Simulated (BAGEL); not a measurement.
**N2 (nitrogen) at HF/def2-TZVPPD (density fitting with qzvpp-jkfit)**

What is the electronic atomisation energy of N2 (nitrogen) at HF/def2-TZVPPD (density fitting with qzvpp-jkfit)? 

The results are computed with BAGEL 1.2.2.

2 further runs of the same task are left out: 2 set aside as unsound or not needed. Runs told in other sessions of the task aren't counted.

### Step 1. The molecule

N2: 2 atoms, total charge 0, spin state singlet. As SMILES, `N#N`. Geometry: relaxed at PBE0-D4/def2-TZVP.

Bond lengths: N1–N2 1.090 Å.

### Step 2. The energy at HF/def2-TZVPPD (density fitting with qzvpp-jkfit)

Contents of job.json:

```json
{ "bagel" : [

{
  "title" : "molecule",
  "basis" : "def2-tzvppd.json",
  "df_basis" : "qzvpp-jkfit",
  "angstrom" : "true",
  "geometry" : [
    { "atom" : "N", "xyz" : [       0.465500,      -0.150300,       0.239800 ] },
    { "atom" : "N", "xyz" : [      -0.465500,       0.150300,      -0.239800 ] }
  ]
},

{ "title" : "hf" },

{ "title" : "print", "file" : "orbitals.molden", "orbitals" : "true" }

]}
```

The basis set def2-TZVPPD is read from a file made from the Basis Set Exchange's data (not shown).

Launch:

```
$ BAGEL_NUM_THREADS=1 BAGEL job.json > job.out
```

What it wrote:

```text
* using 1 threads per process

  ===============================================================
  ===============================================================

  *** Geometry ***

  { "atom" : "N", "xyz" : [      0.879668,     -0.284026,      0.453156 ] },
  { "atom" : "N", "xyz" : [     -0.879668,      0.284026,     -0.453156 ] },

  Number of auxiliary basis functions:      154

  Since a DF basis is specified, we compute 2- and 3-index integrals:
    o Being stored without compression. Storage requirement is 0.007 GB

  Number of basis functions:       74
  Number of electrons      :       14

    * METHOD: MOLECULE                             0.03

  *** RHF ***

  === Nuclear Repulsion ===
    23.7983417694

      * DIIS with orbital gradients will be used.

  === RHF iteration (def2-tzvppd.json) ===
      0       -108.95148183          0.01357992           0.00
      1       -108.98699992          0.00416871           0.00
      2       -108.98964681          0.00076964           0.00
      3       -108.98980535          0.00005696           0.00
      4       -108.98980615          0.00000710           0.00
      5       -108.98980617          0.00000086           0.00
      6       -108.98980617          0.00000024           0.00
      7       -108.98980617          0.00000002           0.00
      8       -108.98980617          0.00000000           0.00
    * SCF iteration converged.

    * Permanent dipole moment:
           (   -0.000000,     0.000000,    -0.000000) a.u.

    * METHOD: HF                                   0.06

    * METHOD: PRINT                                0.01

  ===============================================================
```

It took 0.26 s on 1 thread of Arm Neoverse V2, shared host.

### Step 3. The N atom

Contents of hf.json:

```json
{ "bagel" : [

{
  "title" : "molecule",
  "basis" : "def2-tzvppd.json",
  "df_basis" : "qzvpp-jkfit",
  "angstrom" : true,
  "geometry" : [
    { "atom" : "N", "xyz" : [       0.000000,       0.000000,       0.000000 ] }
  ]
},

{
  "title" : "uhf",
  "nopen" : 3
},

{
  "title" : "print",
  "file" : "orbitals.molden",
  "orbitals" : true
}

]}
```

The basis set def2-TZVPPD is read from a file made from the Basis Set Exchange's data (not shown).

Run the same way, it converges to -54.40277 Eh (log not shown).

### Step 4. Outcome

Level: HF/def2-TZVPPD (density fitting with qzvpp-jkfit).

| quantity | value |
| --- | --- |
| molecule: total energy | -108.98981 Eh |
| molecule: dipole moment | 0.00 D |
| molecule: HOMO energy | -16.81 eV |
| molecule: LUMO energy | 3.43 eV |
| molecule: HOMO–LUMO gap | 20.24 eV |
| N atom: total energy | -54.40277 Eh |
| N atom: dipole moment | 0.00 D |
| N atom: ⟨S²⟩ | 3.758 |
| electronic atomisation energy | 5.014 eV |

Taking the molecule apart into free atoms costs 5.01 eV (116 kcal/mol), before zero-point energy and without spin-orbit coupling. Hartree–Fock lacks the correlation of the bonding pairs, which as a rule makes this value much too low; in minimal bases other errors can mask that.
